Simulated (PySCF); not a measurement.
# MnBr4O (-2): ligand-field states, part 2 of 2

PySCF 2.14.0. Atoms count from 0. The steps go on from the part before.

## 4. Ligand-field states: state-averaged CASSCF (basis x2c-TZVPall) in water

Job settings and geometry (Å):

```
{"job": {"kind": "lf", "basis": "x2c-TZVPall", "nevpt": true, "solvent": "water"}, "charge": -2, "metal": "Mn", "open_shell": "d3"}
Mn     0.000000     0.000000     0.000000
O     -0.000000    -0.000000     1.613222
Br     2.442029     0.000000    -0.452520
Br    -2.442029     0.000000    -0.452520
Br     0.000000     2.442029    -0.452520
Br    -0.000000    -2.442029    -0.452520
```

With the program's defaults for keys left out, this is: state-averaged CASSCF of the metal d shell, SC-NEVPT2 on the averaged canonical orbitals, state-interaction spin-orbit coupling.

The log of the run:

```text
basis functions 271, electrons 175, active (3e, 5o)
stage 1: DIIS on the effective Fock matrix, level shift 0.30
cycle   1  E = -11642.0980221133  dE = -1.164e+04  max|g| = 3.064e+00
cycle   2  E = -11648.0998705578  dE = -6.002e+00  max|g| = 1.180e+00
cycle   3  E = -11650.1160687406  dE = -2.016e+00  max|g| = 3.181e-01
cycle   4  E = -11650.0435530527  dE =  7.252e-02  max|g| = 4.531e-01
cycle   5  E = -11649.9244780035  dE =  1.191e-01  max|g| = 5.984e-01
cycle   6  E = -11649.3795959217  dE =  5.449e-01  max|g| = 9.837e-01
cycle   7  E = -11648.5364214462  dE =  8.432e-01  max|g| = 1.582e+00
cycle   8  E = -11645.8890288079  dE =  2.647e+00  max|g| = 2.865e+00
cycle   9  E = -11644.4908456201  dE =  1.398e+00  max|g| = 2.758e+00
cycle  10  E = -11644.3196923421  dE =  1.712e-01  max|g| = 2.441e+00
cycle  11  E = -11644.1898702445  dE =  1.298e-01  max|g| = 2.397e+00
cycle  12  E = -11643.9156087117  dE =  2.743e-01  max|g| = 3.228e+00
cycle  13  E = -11643.9096466922  dE =  5.962e-03  max|g| = 3.320e+00
cycle  14  E = -11644.2335804523  dE = -3.239e-01  max|g| = 3.142e+00
cycle  15  E = -11643.2404338959  dE =  9.931e-01  max|g| = 3.208e+00
stage 2: quasi-Newton rotations from the point of smallest gradient
cycle  17  E = -11650.1472174658  dE = -3.115e-02  max|g| = 2.842e-01
cycle  18  E = -11650.1945098961  dE = -4.729e-02  max|g| = 1.163e-01
cycle  19  E = -11650.2159872218  dE = -2.148e-02  max|g| = 3.452e-02
cycle  20  E = -11650.2179746058  dE = -1.987e-03  max|g| = 8.464e-03
cycle  21  E = -11650.2181392920  dE = -1.647e-04  max|g| = 3.927e-03
cycle  22  E = -11650.2181616449  dE = -2.235e-05  max|g| = 1.502e-03
cycle  23  E = -11650.2181674340  dE = -5.789e-06  max|g| = 7.387e-04
cycle  24  E = -11650.2181692774  dE = -1.843e-06  max|g| = 4.176e-04
cycle  25  E = -11650.2181699756  dE = -6.983e-07  max|g| = 1.719e-04
cycle  26  E = -11650.2181700817  dE = -1.061e-07  max|g| = 5.286e-05
cycle  27  E = -11650.2181700942  dE = -1.246e-08  max|g| = 1.224e-05
cycle  28  E = -11650.2181700955  dE = -1.290e-09  max|g| = 8.219e-06
converged average energy = -11650.2181700955

 mult deg   label        CASSCF/cm-1   NEVPT2/cm-1
   2   2   2E                  0.0           0.0
   4   1   4B1            -14230.1        5481.1
   4   2   4E              -7899.1        6398.5
   2   1   2A1              7483.5       11748.1
   2   1   2B1             14816.6       16175.5
   4   1   4A2               706.6       16550.3
   2   1   2B1              1986.2       16911.8
   2   2   2E               5499.5       18127.2
   2   1   2A1              1675.6       18906.2
   4   2   4E                405.3       19096.9
   2   1   2A2              2173.2       19757.5
   2   2   2E               8685.8       21816.8
   2   1   2B2              8513.3       25390.4
   4   1   4B2             -1299.8       25674.4
   2   1   2B2             12156.9       29633.9
   2   1   2A2             15037.4       30698.0
   2   2   2E              13145.8       30768.0
   2   1   2A2             13371.7       32483.7
   2   1   2A2             19199.5       35419.6
   2   2   2E              18931.5       35879.9
   2   1   2B1             28446.2       35929.8
   2   1   2B2             23808.6       36496.9
   2   2   2E              16692.6       36746.5
   2   1   2A1             14640.1       37202.1
   4   2   4E              15389.1       37916.7
   2   1   2B2             34843.0       41467.2
   4   1   4A2             24767.1       44801.0
   2   2   2E              29235.0       46246.4
   2   1   2A1             27907.4       47146.2
   2   2   2E              26955.4       48400.3
   2   2   2E              34315.3       50608.4
   2   1   2B2             43805.1       53428.2
   2   1   2A2             37934.4       54840.2
   2   1   2B1             38862.2       56135.6
   2   1   2B1             49541.9       58615.4
   2   1   2A1             56688.8       64865.6
   2   2   2E              61510.0       68264.2

spin-orbit levels / cm-1
      0.00  x2  2E 1.00
    335.92  x2  2E 1.00
   5605.97  x2  4B1 0.95 4E 0.05
   5639.04  x2  4B1 0.97
   6456.52  x2  4E 1.00
   6566.95  x2  4E 0.97
   6639.72  x2  4E 0.99
   6727.99  x2  4E 0.96 4B1 0.04
  11924.24  x2  2A1 1.00
  16343.57  x2  2B1 1.00
  16724.65  x2  4A2 1.00
  16748.15  x2  4A2 1.00
  17077.88  x2  2B1 0.99
  18160.95  x2  2E 0.98
  18445.21  x2  2E 0.99
  18986.37  x2  2A1 0.79 4E 0.19
  19059.44  x2  4E 1.00
  19208.70  x2  4E 0.99
  19289.48  x2  4E 0.86 2A2 0.13
  19522.81  x2  4E 0.74 2A1 0.17 2A2 0.08
  20093.59  x2  2A2 0.79 4E 0.20
  21983.37  x2  2E 0.99
  22041.02  x2  2E 0.99
  25588.84  x2  2B2 1.00
  25869.28  x2  4B2 1.00
  25873.80  x2  4B2 1.00
  29818.74  x2  2B2 1.00
  30846.96  x2  2A2 0.75 2E 0.25
  30939.67  x2  2E 1.00
  31000.74  x2  2E 0.75 2A2 0.25
```

It took 1.7 min on 1 thread of Intel Xeon at 2.70GHz, shared host; peak memory 1.3 GiB.

Warnings kept with the result: strongly covalent, metal-shell active space is small for this complex.

From this job:

```
             quantity     value
spin-orbit constant ζ  248 cm⁻¹
```

Powder susceptibility:

```
T (K)  χT (cm³ K/mol)  μ(eff)
    2           0.033    0.52
   20           0.053    0.65
  100           0.145    1.08
  300           0.386    1.76
```

## 5. Ligand-field states: state-averaged CASSCF (avg hs) in water

Job settings and geometry (Å):

```
{"job": {"kind": "lf", "basis": {"metal": "x2c-TZVPall", "ligand": "x2c-SVPall"}, "nevpt": true, "solvent": "water", "avg": "hs"}, "charge": -2, "metal": "Mn", "open_shell": "d3"}
Mn     0.000000     0.000000     0.000000
O     -0.000000    -0.000000     1.613222
Br     2.442029     0.000000    -0.452520
Br    -2.442029     0.000000    -0.452520
Br     0.000000     2.442029    -0.452520
Br    -0.000000    -2.442029    -0.452520
```

Method: state-averaged CASSCF of the metal d shell, SC-NEVPT2 on the averaged canonical orbitals, state-interaction spin-orbit coupling.

The log of the run:

```text
basis functions 190, electrons 175, active (3e, 5o)
stage 1: DIIS on the effective Fock matrix, level shift 0.30
cycle   1  E = -11641.8621530535  dE = -1.164e+04  max|g| = 2.595e+00
cycle   2  E = -11646.6119692592  dE = -4.750e+00  max|g| = 1.177e+00
cycle   3  E = -11648.1842816030  dE = -1.572e+00  max|g| = 4.558e-01
cycle   4  E = -11648.3276565812  dE = -1.434e-01  max|g| = 9.282e-02
cycle   5  E = -11648.3370421910  dE = -9.386e-03  max|g| = 7.584e-02
cycle   6  E = -11648.3382118677  dE = -1.170e-03  max|g| = 1.254e-01
cycle   7  E = -11648.3221496296  dE =  1.606e-02  max|g| = 8.712e-02
cycle   8  E = -11647.8971511867  dE =  4.250e-01  max|g| = 6.769e-01
cycle   9  E = -11646.0568979792  dE =  1.840e+00  max|g| = 2.044e+00
cycle  10  E = -11643.5326129114  dE =  2.524e+00  max|g| = 2.870e+00
cycle  11  E = -11641.5790708744  dE =  1.954e+00  max|g| = 2.440e+00
cycle  12  E = -11640.1434724022  dE =  1.436e+00  max|g| = 3.246e+00
cycle  13  E = -11639.0614251084  dE =  1.082e+00  max|g| = 2.899e+00
cycle  14  E = -11638.3159216731  dE =  7.455e-01  max|g| = 3.021e+00
cycle  15  E = -11637.9096636114  dE =  4.063e-01  max|g| = 3.080e+00
stage 2: quasi-Newton rotations from the point of smallest gradient
cycle  17  E = -11648.3433773013  dE = -6.335e-03  max|g| = 8.144e-02
cycle  18  E = -11648.3464918461  dE = -3.115e-03  max|g| = 4.598e-02
cycle  19  E = -11648.3473552140  dE = -8.634e-04  max|g| = 3.376e-02
cycle  20  E = -11648.3480578132  dE = -7.026e-04  max|g| = 3.751e-03
cycle  21  E = -11648.3480890217  dE = -3.121e-05  max|g| = 3.679e-03
cycle  22  E = -11648.3481108526  dE = -2.183e-05  max|g| = 1.442e-03
cycle  23  E = -11648.3481157609  dE = -4.908e-06  max|g| = 5.477e-04
cycle  24  E = -11648.3481189177  dE = -3.157e-06  max|g| = 2.951e-04
cycle  25  E = -11648.3481193131  dE = -3.954e-07  max|g| = 1.522e-04
cycle  26  E = -11648.3481194118  dE = -9.872e-08  max|g| = 6.979e-05
cycle  27  E = -11648.3481194288  dE = -1.697e-08  max|g| = 2.861e-05
cycle  28  E = -11648.3481194319  dE = -3.109e-09  max|g| = 9.217e-06
converged average energy = -11648.3481194319

 mult deg   label        CASSCF/cm-1   NEVPT2/cm-1
   2   2   2E                  0.0           0.0
   4   1   4B1            -14812.1        3922.9
   4   2   4E              -8117.2        5605.5
   2   1   2A1              7394.7       12831.5
   2   1   2B1              2020.9       15898.4
   2   1   2B1             15174.0       16368.1
   4   1   4A2               502.3       16673.2
   2   2   2E               5859.6       17642.2
   2   1   2A1              1673.4       17806.3
   4   2   4E                307.8       18449.6
   2   1   2A2              2185.5       18691.7
   2   2   2E               9050.8       21367.5
   4   1   4B2             -1483.3       23781.8
   2   1   2B2              8739.9       24384.8
   2   1   2B2             12488.8       28775.7
   2   2   2E              13457.5       30397.1
   2   1   2A2             15428.7       30792.3
   2   1   2A2             13699.3       31827.0
   2   2   2E              19513.4       35440.8
   2   1   2A2             19620.7       35445.2
   2   2   2E              17037.4       35922.9
   2   1   2A1             15043.0       35942.8
   2   1   2B1             29329.8       35961.2
   4   2   4E              15756.2       36856.0
   2   1   2B2             24497.7       36956.7
   2   1   2B2             35799.0       42036.6
   4   1   4A2             25108.6       43801.8
   2   2   2E              30013.6       45370.6
   2   1   2A1             28551.4       46974.9
   2   2   2E              27687.0       47608.1
   2   2   2E              35382.6       49909.3
   2   1   2B2             45030.8       52905.1
   2   1   2A2             38758.7       54223.4
   2   1   2B1             39761.6       55589.7
   2   1   2B1             51046.4       58298.0
   2   1   2A1             58244.8       64551.9
   2   2   2E              63350.9       67897.1

spin-orbit levels / cm-1
      0.00  x2  2E 1.00
    344.45  x2  2E 1.00
   4077.48  x2  4B1 0.98
   4103.65  x2  4B1 0.99
   5670.43  x2  4E 1.00
   5773.57  x2  4E 0.99
   5852.13  x2  4E 0.99
   5931.68  x2  4E 0.99
  13010.39  x2  2A1 0.99
  16074.37  x2  2B1 0.99
  16538.15  x2  2B1 0.99
  16852.35  x2  4A2 0.99
  16882.29  x2  4A2 0.99
  17653.31  x2  2E 0.87 2A1 0.12
  17967.62  x2  2E 0.98
  17971.53  x2  2A1 0.81 2E 0.13 4E 0.05
  18412.04  x2  4E 0.99
  18539.61  x2  4E 0.59 2A2 0.41
  18569.44  x2  4E 0.98
  18811.53  x2  4E 0.86 2A2 0.09 2A1 0.05
  19192.09  x2  2A2 0.49 4E 0.48
  21542.54  x2  2E 0.99
  21596.75  x2  2E 0.99
  23994.11  x2  4B2 0.99
  23997.48  x2  4B2 0.99
  24595.13  x2  2B2 1.00
  28970.41  x2  2B2 1.00
  30576.12  x2  2E 1.00
  30590.40  x2  2E 0.97
  30998.51  x2  2A2 0.97
```

Wall time 46 s (1 thread of Intel Xeon at 2.70GHz, shared host); peak memory 0.83 GiB.

Warnings kept with the result: strongly covalent, metal-shell active space is small for this complex.

In short:

```
             quantity     value
spin-orbit constant ζ  260 cm⁻¹
```

Powder susceptibility:

```
T (K)  χT (cm³ K/mol)  μ(eff)
    2           0.033    0.51
   20           0.052    0.65
  100           0.143    1.07
  300           0.381    1.75
```

## 6. Ligand field across the series

From the NEVPT2 states (cm⁻¹; the spread is that of the fitted one-electron ligand-field levels):

```
step            setting  ground state   next state  orbital spread  Racah B    ζ  μ(eff), 300 K
   3           as given            2E  4B1 at 5208           24923      789  246           1.75
   4  basis x2c-TZVPall            2E  4B1 at 5481           24842      774  248           1.76
   5             avg hs            2E  4B1 at 3923           24687      783  260           1.75
```

## 7. Results

This closing draws on all 2 parts.

| quantity | value |
| --- | --- |
| point group | C4v |
| rotational constants (main isotopes) | 0.50, 0.50, 0.27 GHz |
| spin-orbit constant ζ (step 3, state-averaged CASSCF in water) | 246 cm⁻¹ |
| ground multiplicity, μ(eff) at 300 K (step 3, 5 donors at 1.61 to 2.48 Å) | 2, 1.75 μB |
| ground multiplicity, μ(eff) at 300 K (step 4, 5 donors at 1.61 to 2.48 Å) | 2, 1.76 μB |
| ground multiplicity, μ(eff) at 300 K (step 5, 5 donors at 1.61 to 2.48 Å) | 2, 1.75 μB |

The optimisation took 13 steps and gained 0.433 eV; among the close pairs (by a distance rule), Mn0–Br4 changed most, from 2.311 to 2.480 Å. No frequency check was run at this level, so the end point may be a saddle. In step 3 ζ is 60 % of the free ion's 412 cm⁻¹: an effective value, diluted by mixing with the ligands. In step 3 the ground spin is not settled: NEVPT2 puts multiplicity 2 lowest, 5208 cm⁻¹ below multiplicity 4, and CASSCF favours 4. In step 3, χT goes from 0.03 at 2 K to 0.38 cm³ K/mol at 300 K, as higher levels fill or mix in. In step 4 the ground spin is not settled: NEVPT2 puts multiplicity 2 lowest, 5481 cm⁻¹ below multiplicity 4, and CASSCF favours 4. In step 5 the ground spin is not settled: NEVPT2 puts multiplicity 2 lowest, 3923 cm⁻¹ below multiplicity 4, and CASSCF favours 4. The bonding is strongly covalent, and an active space of the metal's shell alone is small for it, so these values are rough.
